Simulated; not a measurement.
**CHGeSi (quartet): from a generated start to a stationary point**

Computed with an electronic-structure code, Gaussian basis. Level: UKS PBE0/def2-TZVP.

## 1. The system as given

4 atoms, charge 0, spin multiplicity 4.

Atoms are counted from 1 here; the program's logs count them from 0.

Bond lengths: C1–Ge2 1.891 Å, Ge2–Si3 2.442 Å, Ge2–H4 1.670 Å. Angles: C1–Ge2–Si3 142.4°, C1–Ge2–H4 125.1°, Si3–Ge2–H4 92.6°.

As a file:

```tsv
atom	x (Å)	y (Å)	z (Å)
C1	-2.13948	-0.53773	-0.00347
Ge2	-0.40416	0.21321	0.00142
Si3	1.96260	-0.38783	-0.00263
H4	-0.06561	1.84880	0.01220
```

The start was built by rule and, where that kept it together, relaxed with GFN2-xTB. Sticks and bond lists go by distance. No spin-orbit coupling is included. 

## 2. The run

File in.yaml:

```yaml
crystal:
  periodic: [false, false, false]
  atoms:
    - {symbol: C, position_ang: [-2.139480, -0.537731, -0.003473]}
    - {symbol: Ge, position_ang: [-0.404157, 0.213208, 0.001420]}
    - {symbol: Si, position_ang: [1.962604, -0.387830, -0.002625]}
    - {symbol: H, position_ang: [-0.065614, 1.848802, 0.012196]}
basis:
  gaussian: {orbitals: def2-TZVP}
magnetization: {spin_polarized: true, initial_magnetization: 3}
hamiltonian: {xc: pbe0}
relax: {f_tol: 0.004, max_steps: 80}
```

Command:

```bash
dft run in.yaml --threads 1 --pin off --events-out ev --progress --plain --max-ram 2176MiB
```

**Question.** How long does this run take on 1 thread of Arm Neoverse V2, shared host, and how much memory does it need?

About 5.9 min, with a peak of 0.45 GiB.
